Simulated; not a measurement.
# CoTe3Mo: a trial structure relaxed

Aim: relax a trial structure of CoTe3Mo and see where it ends.

Computed with an electronic-structure code (DFT PBE, scalar-relativistic, plane waves, PAW, unless a step's input says otherwise).

### Step 1. Starting point

It takes space group Pm-3m (No. 221, cubic). The conventional cell has a = 4.871 Å, b = 4.871 Å, c = 4.871 Å, α = 90.00°, β = 90.00°, γ = 90.00°. Co (site symmetry m-3m) is surrounded by 12 Te at 3.44 Å. Te (site symmetry 4/mmm) has 2 Mo at 2.44 Å and 4 Co at 3.44 Å and 8 Te at 3.44 Å as nearest neighbours. Around Mo (site symmetry m-3m) lie 6 Te at 2.44 Å.

Structure file:

```cif
data_structure
_symmetry_space_group_name_H-M 'Pm-3m'
_symmetry_Int_Tables_number 221
_cell_length_a 4.8713
_cell_length_b 4.8713
_cell_length_c 4.8713
_cell_angle_alpha 90.000
_cell_angle_beta 90.000
_cell_angle_gamma 90.000
_cell_volume 115.60
loop_
_atom_site_label
_atom_site_type_symbol
_atom_site_symmetry_multiplicity
_atom_site_Wyckoff_symbol
_atom_site_fract_x
_atom_site_fract_y
_atom_site_fract_z
_atom_site_occupancy
Co1 Co 1 b 0.50000 0.50000 0.50000 1
Te1 Te 3 d 0.50000 0.00000 0.00000 1
Mo1 Mo 1 a 0.00000 0.00000 0.00000 1
```

The cell is invented: species swapped into a database cell of KMnF3 (Pm-3m, No. 221), with Co on the K sites, Mo on the Mn sites and Te on the F sites. Its size is a rough estimate.

### Step 2. Probe: one point on a coarse mesh

The input, input.yaml:

```yaml
crystal:
  lattice:
    - [4.87131872, 0.0, 0.0]
    - [0.0, 4.87131872, 0.0]
    - [0.0, 0.0, 4.87131872]
  atoms:
    - { symbol: Co, position: [0.5, 0.5, 0.5], spin: 3.0 }
    - { symbol: Te, position: [0.5, 0.0, 0.0] }
    - { symbol: Te, position: [0.0, 0.5, 0.0] }
    - { symbol: Te, position: [0.0, 0.0, 0.5] }
    - { symbol: Mo, position: [0.0, 0.0, 0.0] }
basis:
  ecutwfc: 420
kpoints:
  mp_grid: { grid: [4, 4, 4] }
hamiltonian:
  xc: pbe
scf:
  occupations: { method: gaussian, width: 0.1 }
  lower_state_search: "off"
output:
  forces: true
  stress: true
  eigenvalues: true
  populations: true
magnetization:
  spin_polarized: true
```

Started as:

```
dft run input.yaml --threads 1 --pin off --max-ram 2560MiB --backend cpu --events-out ev --progress --plain --runs-dir out
```

Log (excerpt; [...] marks lines left out):

```text
Warning: RAYON_NUM_THREADS=1 ignored (pool sized by the plan → 1); use --threads N
[...]
Pseudopotentials: kind: paw
Pseudopotential: Co, paw, valence charge 17, recommended cutoff 420 eV (normal), Co.paw
Pseudopotential: Te, paw, valence charge 16, recommended cutoff 420 eV (normal), Te.paw
Pseudopotential: Mo, paw, valence charge 14, recommended cutoff 420 eV (normal), Mo.paw
Functional definition: PBE
[...]
Crystal: 5 atoms, lattice volume = 115.595 Å³
Basis set: ecut = 420 eV, 2301 PW (Γ), exchange–correlation on 72×72×72 points (8 copies of the dense FFT grid, shifted against one another)
Bands: 50, of which v1, the nominal top of the filled ones, is band 40 counted from 1 (39 counted from 0)
Symmetry: 48 space group operations
Space group: Pm-3m (ITA 221), of the structure as read, at distance tolerance 4.9e-5 Å
Magnetic group: BNS 221.92 (UNI 1594), of the structure as read, at distance tolerance 4.9e-5 Å
k-points: 10 of 64
[...]
Starting moments: Σ|m| = 3 μB on 1 of 5 sites
[...]
SCF iter   1: F=—  HF=-31017.646177 eV  |F-HF|=—  |Δ(HF+E_count)|=         —  Δρ=2.16e-1 (↑2.11e-2 ↓2.16e-1)  dr2=5.37e1  dr2_m=1.25e1  M=0.485 μB ∫|m|=0.548 μB  β_m=0.30  ethr=3.10e-3  ⟨swp⟩=7.2  Hψ=3980  notcnv=0  defer=2
[...]
spin=Collinear: Kerker preconditioning applied to the charge; magnetization (m = ρ↑ − ρ↓) channel mixes plain (no charge-response kernel on spin).
[...]
SCF converged after 22 iterations
Magnetization: 2.1046 μB (40.5523 up, 38.4477 down)
Absolute magnetization: 2.6241 μB (∫|ρ↑−ρ↓|, with the PAW one-centre terms)
Spin contamination: 0.2785 ħ² per cell (⟨S²⟩ above its minimum at these occupations)
Per-site moments (μB) at R_I (Å): [(2.1613157238194516, 1.4208737813461012), (0.03156306780352238, 1.004709486), (0.03156306780352236, 1.004709486), (0.03156306780352301, 1.004709486), (-0.1915924877971182, 1.004709486)]
Free energy (F): -31014.914233 eV
[...]
E sigma→0 (E₀):  -31014.902678 eV
Entropy (-TS):   -0.023111 eV (-4.622 meV/atom)
Fermi energy:    13.026819 eV
[...]
--- Forces (eV/Å), atoms counted from 1 ---
  atom   1  Co     0.00000000    -0.00000000     0.00000000
  atom   2  Te    -0.00000000    -0.00000000    -0.00000000
  atom   3  Te     0.00000000     0.00000000    -0.00000000
  atom   4  Te     0.00000000     0.00000000     0.00000000
  atom   5  Mo    -0.00000000     0.00000000     0.00000000
[...]
--- Stress (GPa, compression-positive) ---
       24.379350      -0.000000       0.000000
       -0.000000      24.379350       0.000000
        0.000000       0.000000      24.379350
  P = ⅓ Tr σ = 24.3793 GPa (243.793 kbar)
--- Band table (eV; the first three rows and the last of 20) ---
[...]
--- Löwdin populations: 5 sites ---
  site symbol       q [e]    m [muB]
     0     Co     16.7111     2.1955
     1     Te     15.7833     0.0604
     2     Te     15.7833     0.0604
     3     Te     15.7833     0.0604
     4     Mo     14.5314    -0.2550
  spilling = 0.005161 (of n_electrons = 79.000000)
```

It took 18 s on 1 thread of Arm Neoverse V1, shared host; peak memory 0.45 GiB.

Site by site:

```
atom  moment in the atom's sphere (μB)  Löwdin electrons
 Co1                              2.16             16.71
 Te2                              0.03             15.78
 Te3                              0.03             15.78
 Te4                              0.03             15.78
 Mo5                             -0.19             14.53
```

The Löwdin counts miss 0.41 of the 79 electrons, which the atomic orbitals do not span, so they are no charges.

Read-out: pressure 24.4 GPa, largest force 0.00 eV/Å, gap on this mesh none (metal). A cheap, loose relaxation comes first.

### Step 3. Coarse relaxation

input.yaml: that of step 2 with these lines changed.

```diff
@@ -27 +27,6 @@
   spin_polarized: true
+relax:
+  adjacent_minimum: "off"
+  f_tol: 0.04
+  max_steps: 70
+  cell: { stress_tol: 0.4 }
```

Started as:

```
dft run input.yaml --threads 1 --pin off --max-ram 2560MiB --backend cpu --events-out ev --progress --plain --runs-dir out
```

Log:

```text
Warning: RAYON_NUM_THREADS=1 ignored (pool sized by the plan → 1); use --threads N
Engine: dft, aarch64-unknown-linux-gnu
Pseudopotentials: kind: paw
Pseudopotential: Co, paw, valence charge 17, recommended cutoff 420 eV (normal), Co.paw
Pseudopotential: Te, paw, valence charge 16, recommended cutoff 420 eV (normal), Te.paw
Pseudopotential: Mo, paw, valence charge 14, recommended cutoff 420 eV (normal), Mo.paw
Functional definition: PBE
  parameter kappa = 0.804
  parameter beta = 0.06672455060314922
  exchange = pbe_x(kappa = kappa, mu = beta*pi^2/3)
  correlation = pbe_c(beta = beta)
Crystal: 5 atoms, lattice volume = 115.595 Å³
Basis set: ecut = 420 eV, 2301 PW (Γ), exchange–correlation on 72×72×72 points (8 copies of the dense FFT grid, shifted against one another)
Bands: 50, of which v1, the nominal top of the filled ones, is band 40 counted from 1 (39 counted from 0)
Symmetry: 48 space group operations
Space group: Pm-3m (ITA 221), of the structure as read, at distance tolerance 4.9e-5 Å
Magnetic group: BNS 221.92 (UNI 1594), of the structure as read, at distance tolerance 4.9e-5 Å
k-points: 10 of 64
Non-local potential: Co, projectors of the file, l = 0: 3, l = 1: 2, l = 2: 3, l = 3: 1
Non-local potential: Te, projectors of the file, l = 0: 2, l = 1: 2, l = 2: 2, l = 3: 2
Non-local potential: Mo, projectors of the file, l = 0: 3, l = 1: 2, l = 2: 2, l = 3: 1
PAW form: soft (Blöchl's): semilocal exchange-correlation on the pseudo side does not see the compensation charge
PAW one-centre angular grid: Co, 590 points (default); XC on 64 Gauss nodes
PAW one-centre angular grid: Te, 590 points (default); XC on 64 Gauss nodes
PAW one-centre angular grid: Mo, 590 points (default); XC on 64 Gauss nodes
Initial density: superposition of atomic densities (chi_scale 0.1, normalization cell)
Starting moments: Σ|m| = 3 μB on 1 of 5 sites
Initial wavefunctions: pseudopotential atomic-orbital guess
Functional: x = pbe(κ = 0.804, μ = 0.2195149727645171), c = pbe(β = 0.06672455060314922)
SCF iter   1: F=—  HF=-31017.646177 eV  |F-HF|=—  |Δ(HF+E_count)|=         —  Δρ=2.16e-1 (↑2.11e-2 ↓2.16e-1)  dr2=5.37e1  dr2_m=1.25e1  M=0.485 μB ∫|m|=0.548 μB  β_m=0.30  ethr=3.10e-3  ⟨swp⟩=7.2  Hψ=3980  notcnv=0  defer=2
preconditioner: auto → Kerker (q_TF=auto, 2.561 Å⁻¹)  [metal: Δε(μ)=0.061 eV  Ē_g=8.261 eV  σ=0.100 eV  W_gap=0.34  n_scr=26 (ndim 8)  ℏωp=19.8 eV  f_vac=0.000  D(μ)=5.95/eV (n_scr^D=56)]
spin=Collinear: Kerker preconditioning applied to the charge; magnetization (m = ρ↑ − ρ↓) channel mixes plain (no charge-response kernel on spin).
SCF iter   2: F=—  HF=-31022.929608 eV  |F-HF|=—  |Δ(HF+E_count)|=    5.28e0  Δρ=2.05e-1 (↑1.62e-1 ↓2.05e-1)  dr2=1.54e2  dr2_m=5.81e-1  M=3.785 μB ∫|m|=4.256 μB  β_m=0.30  ethr=3.10e-3  ⟨swp⟩=3.5  Hψ=2297  notcnv=0  defer=66
SCF iter   3: F=—  HF=-31014.934394 eV  |F-HF|=—  |Δ(HF+E_count)|=    8.00e0  Δρ=3.77e-2 (↑3.77e-2 ↓3.12e-2)  dr2=5.48e0  dr2_m=1.93e-2  M=3.084 μB ∫|m|=3.299 μB  β_m=0.30  ethr=3.10e-3  ⟨swp⟩=3.0  Hψ=2238  notcnv=0  defer=56
SCF iter   4: F=—  HF=-31015.746894 eV  |F-HF|=—  |Δ(HF+E_count)|=   8.12e-1  Δρ=1.79e-1 (↑1.95e-2 ↓1.79e-1)  dr2=3.09e1  dr2_m=9.93e0  M=1.036 μB ∫|m|=1.106 μB  β_m=0.30  ethr=3.10e-3  ⟨swp⟩=2.1  Hψ=1524  notcnv=0  defer=63
SCF iter   5: F=—  HF=-31014.722602 eV  |F-HF|=—  |Δ(HF+E_count)|=    1.02e0  Δρ=3.22e-2 (↑3.16e-2 ↓3.22e-2)  dr2=5.33e0  dr2_m=4.20e-3  M=3.089 μB ∫|m|=3.374 μB  β_m=0.30  ethr=3.10e-3  ⟨swp⟩=2.5  Hψ=1428  notcnv=0  defer=65
SCF iter   6: F=—  HF=-31014.633670 eV  |F-HF|=—  |Δ(HF+E_count)|=   8.89e-2  Δρ=4.37e-2 (↑2.74e-2 ↓4.37e-2)  dr2=3.62e-1  dr2_m=1.33e0  M=2.164 μB ∫|m|=2.583 μB  β_m=0.30  ethr=3.10e-3  ⟨swp⟩=1.8  Hψ=1203  notcnv=0  defer=55
SCF iter   7: F=—  HF=-31014.722903 eV  |F-HF|=—  |Δ(HF+E_count)|=   8.92e-2  Δρ=2.25e-2 (↑2.25e-2 ↓3.83e-3)  dr2=5.70e-1  dr2_m=1.46e-1  M=2.494 μB ∫|m|=2.915 μB  β_m=0.30  ethr=4.58e-4  ⟨swp⟩=2.0  Hψ=1213  notcnv=0  defer=55
Mixer restart at iter 7: flushing history
spin-set hold released at iteration 7 (the charge has settled, or the pull on large starting moments outlasts its swing): the magnetisation degrees of freedom join the quasi-Newton model from the next iteration; the mixer history was flushed
SCF iter   8: F=—  HF=-31014.971174 eV  |F-HF|=—  |Δ(HF+E_count)|=   2.48e-1  Δρ=9.86e-2 (↑1.30e-2 ↓9.86e-2)  dr2=9.29e0  dr2_m=3.19e0  M=1.526 μB ∫|m|=1.828 μB  β_m=0.18  ethr=4.58e-4  ⟨swp⟩=2.0  Hψ=1375  notcnv=0  defer=59  recentre
SCF iter   9: F=—  HF=-31014.738063 eV  |F-HF|=—  |Δ(HF+E_count)|=   2.33e-1  Δρ=2.05e-2 (↑1.82e-2 ↓2.05e-2)  dr2=1.94e-2  dr2_m=3.93e-1  M=2.173 μB ∫|m|=2.648 μB  β_m=0.27  ethr=4.58e-4  ⟨swp⟩=2.0  Hψ=1282  notcnv=0  defer=64
SCF iter  10: F=—  HF=-31014.783192 eV  |F-HF|=—  |Δ(HF+E_count)|=   4.51e-2  Δρ=1.84e-2 (↑1.22e-2 ↓1.84e-2)  dr2=6.26e-2  dr2_m=2.44e-1  M=2.002 μB ∫|m|=2.603 μB  β_m=0.43  ethr=2.46e-5  ⟨swp⟩=2.1  Hψ=1573  notcnv=0  defer=60
SCF iter  11: F=—  HF=-31014.830306 eV  |F-HF|=—  |Δ(HF+E_count)|=   4.71e-2  Δρ=1.12e-2 (↑3.84e-3 ↓1.12e-2)  dr2=2.63e-1  dr2_m=2.18e-2  M=2.018 μB ∫|m|=2.757 μB  β_m=0.71  ethr=2.46e-5  ⟨swp⟩=2.2  Hψ=1826  notcnv=0  defer=60
SCF iter  12: F=—  HF=-31014.844432 eV  |F-HF|=—  |Δ(HF+E_count)|=   1.41e-2  Δρ=1.20e-2 (↑2.23e-3 ↓1.20e-2)  dr2=2.16e-1  dr2_m=3.19e-2  M=2.086 μB ∫|m|=2.752 μB  β_m=0.64  ethr=2.46e-5  ⟨swp⟩=1.6  Hψ=1139  notcnv=0  defer=62
SCF iter  13: F=—  HF=-31014.903138 eV  |F-HF|=—  |Δ(HF+E_count)|=   5.87e-2  Δρ=5.41e-3 (↑7.59e-4 ↓5.41e-3)  dr2=3.86e-2  dr2_m=7.05e-3  M=2.159 μB ∫|m|=2.677 μB  β_m=0.93  ethr=2.46e-5  ⟨swp⟩=2.0  Hψ=1800  notcnv=0  defer=62
SCF iter  14: F=—  HF=-31014.893200 eV  |F-HF|=—  |Δ(HF+E_count)|=   9.94e-3  Δρ=4.98e-3 (↑6.91e-4 ↓4.98e-3)  dr2=4.95e-3  dr2_m=7.22e-3  M=2.125 μB ∫|m|=2.589 μB  β_m=0.89  ethr=2.46e-5  ⟨swp⟩=2.0  Hψ=2042  notcnv=0  defer=61
SCF iter  15: F=—  HF=-31014.914329 eV  |F-HF|=—  |Δ(HF+E_count)|=   2.11e-2  Δρ=1.96e-3 (↑2.66e-4 ↓1.96e-3)  dr2=6.54e-3  dr2_m=7.86e-4  M=2.130 μB ∫|m|=2.635 μB  β_m=0.82  ethr=6.27e-6  ⟨swp⟩=2.0  Hψ=1786  notcnv=0  defer=61
SCF iter  16: F=—  HF=-31014.914466 eV  |F-HF|=—  |Δ(HF+E_count)|=   1.37e-4  Δρ=1.79e-3 (↑1.90e-4 ↓1.79e-3)  dr2=4.99e-3  dr2_m=7.04e-4  M=2.124 μB ∫|m|=2.633 μB  β_m=0.91  ethr=6.27e-6  ⟨swp⟩=1.0  Hψ=1048  notcnv=0  defer=61
SCF iter  17: F=—  HF=-31014.913772 eV  |F-HF|=—  |Δ(HF+E_count)|=   6.94e-4  Δρ=9.35e-4 (↑6.99e-5 ↓9.35e-4)  dr2=4.56e-4  dr2_m=2.41e-4  M=2.112 μB ∫|m|=2.620 μB  β_m=0.96  ethr=6.27e-6  ⟨swp⟩=1.2  Hψ=946  notcnv=0  defer=61
SCF iter  18: F=—  HF=-31014.914173 eV  |F-HF|=—  |Δ(HF+E_count)|=   4.00e-4  Δρ=3.51e-4 (↑7.74e-5 ↓3.51e-4)  dr2=6.91e-5  dr2_m=2.84e-5  M=2.103 μB ∫|m|=2.621 μB  β_m=0.85  ethr=5.78e-7  ⟨swp⟩=2.0  Hψ=1728  notcnv=0  defer=61
SCF iter  19: F=—  HF=-31014.914228 eV  |F-HF|=—  |Δ(HF+E_count)|=   5.53e-5  Δρ=1.22e-4 (↑1.45e-5 ↓1.22e-4)  dr2=1.17e-5  dr2_m=3.83e-6  M=2.106 μB ∫|m|=2.623 μB  β_m=0.74  ethr=8.74e-8  ⟨swp⟩=2.0  Hψ=1690  notcnv=0  defer=61
SCF iter  20: F=—  HF=-31014.914230 eV  |F-HF|=—  |Δ(HF+E_count)|=   2.26e-6  Δρ=5.65e-5 (↑5.68e-6 ↓5.65e-5)  dr2=5.55e-7  dr2_m=8.87e-7  M=2.105 μB ∫|m|=2.622 μB  β_m=0.84  ethr=1.48e-8  ⟨swp⟩=1.9  Hψ=981  notcnv=0  defer=61
SCF iter  21: F=—  HF=-31014.914233 eV  |F-HF|=—  |Δ(HF+E_count)|=   2.83e-6  Δρ=1.41e-5 (↑2.50e-6 ↓1.41e-5)  dr2=1.06e-7  dr2_m=5.64e-8  M=2.105 μB ∫|m|=2.622 μB  β_m=0.86  ethr=7.03e-10  ⟨swp⟩=2.0  Hψ=1728  notcnv=0  defer=61
SCF iter  22: F=-31014.914233 eV  HF=-31014.914233 eV  |F-HF|=7.76e-8  |Δ(HF+E_count)|=   1.28e-7  Δρ=4.86e-6 (↑3.02e-6 ↓4.86e-6)  dr2=8.53e-8  dr2_m=3.50e-9  M=2.105 μB ∫|m|=2.622 μB  ethr=1.27e-10  ⟨swp⟩=11.4  Hψ=4038  notcnv=0
SCF 1 converged in 22 iterations: F = -31014.914233 eV  dr2 = 8.53e-8
relax step   1: F+E_penalty+E_count = -31014.91423332 eV  Δ(F+E_penalty+E_count) = +0.000e0 eV  max|allowed force component| = 1.309e-28 eV/Å  Δτ_max = 0.0000 Å  P = +24.379 GPa  Ω = 115.595 Å³  (22 SCF iters, dr2 threshold 1.00e-7 eV, accepted)
[... from here on, the SCF cycles and remarks between the steps are left out ...]
relax step   2: F+E_penalty+E_count = -31016.57271150 eV  Δ(F+E_penalty+E_count) = -1.658e0 eV  max|allowed force component| = 3.976e-29 eV/Å  Δτ_max = 0.0000 Å  P = +7.538 GPa  Ω = 133.338 Å³  energy of the carried Pulay correction = -5.018e-3 eV  (13 SCF iters, dr2 threshold 5.00e-7 eV, accepted)
relax step   3: F+E_penalty+E_count = -31016.85039025 eV  Δ(F+E_penalty+E_count) = -2.777e-1 eV  max|allowed force component| = 3.020e-29 eV/Å  Δτ_max = 0.0000 Å  P = +1.910 GPa  Ω = 143.152 Å³  energy of the carried Pulay correction = -7.500e-3 eV  (13 SCF iters, dr2 threshold 5.00e-7 eV, accepted)
relax step   4: F+E_penalty+E_count = -31016.87346714 eV  Δ(F+E_penalty+E_count) = -2.308e-2 eV  max|allowed force component| = 1.288e-28 eV/Å  Δτ_max = 0.0000 Å  P = +0.216 GPa  Ω = 146.818 Å³  energy of the carried Pulay correction = -8.380e-3 eV  (10 SCF iters, dr2 threshold 5.00e-7 eV, accepted)
relax step   5: F+E_penalty+E_count = -31016.90016933 eV  Δ(F+E_penalty+E_count) = -2.670e-2 eV  max|allowed force component| = 4.514e-29 eV/Å  Δτ_max = 0.0000 Å  P = +0.603 GPa  Ω = 146.818 Å³  stress off target by 6.03e-1 GPa  SCF on the basis re-selected at this cell (its energy is not comparable with the rows above)  (11 SCF iters)
relax step   6: F+E_penalty+E_count = -31016.90270904 eV  Δ(F+E_penalty+E_count) = -2.540e-3 eV  max|allowed force component| = 1.405e-28 eV/Å  Δτ_max = 0.0000 Å  P = +0.083 GPa  Ω = 148.162 Å³  energy of the carried Pulay correction = -3.206e-4 eV  (8 SCF iters, dr2 threshold 5.00e-7 eV, accepted)
relax step   7: F+E_penalty+E_count = -31016.90297266 eV  Δ(F+E_penalty+E_count) = -2.636e-4 eV  max|allowed force component| = 3.227e-28 eV/Å  Δτ_max = 0.0000 Å  P = +0.080 GPa  Ω = 148.162 Å³  stress off target by 8.03e-2 GPa  SCF on the basis re-selected at this cell (its energy is not comparable with the rows above)  (8 SCF iters)
basis re-selected at this cell: Δ(F+E_penalty+E_count) = -2.636e-4 eV, ΔP = -0.003 GPa vs the last step (what re-selecting the basis moved, of the pressure what is left beyond the Pulay correction that the steps carried, after the strain that the cell walked since its last selection, with what the two solves' SCF thresholds leave and, on support functions, any second-order correction that the steps lacked; it is no measure of the basis error at this ecutwfc). This SCF's stress stands 8.03e-2 GPa from its target on what of the cell is left free (relax.cell.stress_tol is 4.00e-1 GPa) and its largest allowed force component is 3.23e-28 eV/Å (relax.f_tol is 4.00e-2 eV/Å): within both
SCF converged after 8 iterations
Magnetization: 2.0682 μB (40.5341 up, 38.4659 down)
Absolute magnetization: 3.0821 μB (∫|ρ↑−ρ↓|, with the PAW one-centre terms)
Spin contamination: 0.3846 ħ² per cell (⟨S²⟩ above its minimum at these occupations)
Per-site moments (μB) at R_I (Å): [(2.3150105610736587, 1.5434348920412375), (0.05109071699442877, 1.091373278482286), (0.05109071699442871, 1.091373278482286), (0.051090716994428804, 1.091373278482286), (-0.408888708356255, 1.091373278482286)]
Free energy (F): -31016.902973 eV
Harris-Foulkes:  -31016.902973 eV  (|F-HF|=1.80e-9)
Internal energy: -31016.876788 eV  (E = F + TS)
E sigma→0 (E₀):  -31016.889880 eV
Entropy (-TS):   -0.026185 eV (-5.237 meV/atom)
Fermi energy:    9.054949 eV
--- Per-component energies (eV) ---
  E_band       = -1395.375422
  E_kinetic    = 1427.085909
  E_local      = -9348.959408  (includes V_loc(G=0)·N_el)
  E_nonlocal   = -312.983248
  E_hartree    = 4683.611117
  E_xc         = -706.595207
  E_vxc        = -734.746616  (∫ρ·V_xc dr)
  E_paw        = -18716.012602  (= ΣΔE_a)
  E_vpaw       = -1792.996988  (= ΣTr[D̂ρ^β])
  E_aug_tail   = -0.000350  (compensation charges beyond the density's cutoff)
  E_ewald      = -8043.022998
  E_smearing   = -0.026185  (= −TS)
  E_closure    = 0.000000  (closes the sum)
  Σ components = -31016.902973   (vs F -31016.902973, Δ=0.00e0)
--- Forces (eV/Å), atoms counted from 1 ---
  atom   1  Co    -0.00000000    -0.00000000     0.00000000
  atom   2  Te    -0.00000000    -0.00000000    -0.00000000
  atom   3  Te     0.00000000     0.00000000    -0.00000000
  atom   4  Te    -0.00000000    -0.00000000     0.00000000
  atom   5  Mo    -0.00000000    -0.00000000    -0.00000000
  max |Σ_I F_I| component: 4.06e-28 eV/Å
--- Stress (GPa, compression-positive) ---
        0.080290       0.000000      -0.000000
        0.000000       0.080290       0.000000
       -0.000000       0.000000       0.080290
  P = ⅓ Tr σ = 0.0803 GPa (0.803 kbar)
--- Band table (eV; the first three rows and the last of 20) ---
  k-point 0 ↑: bands = ["-86.7545", "-52.1328", "-50.0873", "-50.0873", "-50.0873", "-27.9146", "-27.9143", "-27.9143", "-27.9019", "-27.9019", "-27.8990", "-27.8990", "-27.8990", "-27.8949", "-27.8862", "-27.8862", "-27.8862", "-27.8709", "-27.8709", "-27.8709", "-26.2673", "-26.2673", "-26.2673", "-3.4048", "-1.7317", "-1.7317", "5.0296", "5.0296", "5.0296", "6.4026", "6.4026", "7.2308", "7.2308", "7.2308", "7.8741", "7.8741", "7.8741", "8.0383", "8.0383", "8.0383", "8.1551", "8.9193", "8.9193", "8.9193", "9.4322", "9.4322", "13.3641", "13.9645", "13.9645", "15.1618"]
[... 3 lines left out ...]
--- Relaxed structure (5 steps of the walk, 5 accepted, 2 SCFs on fresh bases) ---
  F+E_penalty+E_count = -31016.90297266 eV   max|allowed force component| = 3.227e-28 eV/Å   (the final SCF, on the basis selected at the relaxed cell)
  cell:  # Å, volume = 148.1624 Å³
    - [5.2915068047626, -2.046300565911438e-33, -2.5679065925163142e-33]
    - [-4.6142071584277517e-33, 5.2915068047626, -1.2839532962581572e-34]
    - [-5.135813185032629e-34, -1.2839532962581572e-34, 5.2915068047626]
  atoms:
    - { symbol: Co, position: [0.49999999999999994, 0.49999999999999994, 0.49999999999999994] }
    - { symbol: Te, position: [0.49999999999999994, 1.1243081379306732e-35, -5.765682758503297e-37] }
    - { symbol: Te, position: [-4.513705931041177e-35, 0.49999999999999994, -1.812071724129046e-36] }
    - { symbol: Te, position: [-5.502108689655375e-35, 1.1654915861972428e-35, 0.49999999999999994] }
    - { symbol: Mo, position: [-2.8663680000233893e-35, 9.389826206950079e-36, -1.4002372414019333e-36] }
--- Löwdin populations: 5 sites ---
  site symbol       q [e]    m [muB]
     0     Co     16.6050     2.3532
     1     Te     15.9962     0.0825
     2     Te     15.9962     0.0825
     3     Te     15.9962     0.0825
     4     Mo     14.1161    -0.5086
  spilling = 0.003677 (of n_electrons = 79.000000)
```

Run time: 81 s. Hardware: 1 thread of Arm Neoverse V1, shared host; peak memory 0.5 GiB.

Step by step:

| step | energy from step 1 (eV/cell) | largest force component (eV/Å) | pressure (GPa) | volume (Å³) |
| --- | --- | --- | --- | --- |
| 1 | 0.0000 | 0.0000 | 24.38 | 115.60 |
| 2 | -1.6585 | 0.0000 | 7.54 | 133.34 |
| 3 | -1.9362 | 0.0000 | 1.91 | 143.15 |
| 4 | -1.9592 | 0.0000 | 0.22 | 146.82 |
| 5 | -1.9859 | 0.0000 | 0.60 | 146.82 |
| 6 | -1.9885 | 0.0000 | 0.08 | 148.16 |
| 7 | -1.9887 | 0.0000 | 0.08 | 148.16 |

Step 1 is the start. Steps 5, 7 each repeat the geometry before them on a plane-wave basis chosen anew, so the energy can jump there without any move.

|  | before | after | change |
| --- | --- | --- | --- |
| a (Å) | 4.871 | 5.292 | +8.6 % |
| b (Å) | 4.871 | 5.292 | +8.6 % |
| c (Å) | 4.871 | 5.292 | +8.6 % |
| volume (Å³/atom) | 23.12 | 29.63 | +28.2 % |
| shortest distance (Å) | 2.436 | 2.646 | +8.6 % |
| space group (0.01 Å) | Pm-3m | Pm-3m | same |

Forces and stress were held to the start's 48 operations: a distortion of lower symmetry was not tested.

By site:

```
atom  moment in the atom's sphere (μB)  Löwdin electrons
 Co1                              2.32             16.60
 Te2                              0.05             16.00
 Te3                              0.05             16.00
 Te4                              0.05             16.00
 Mo5                             -0.41             14.12
```

The Löwdin counts miss 0.29 of the 79 electrons, which the atomic orbitals do not span, so they are no charges.

(Continued in part 2 of 2.)
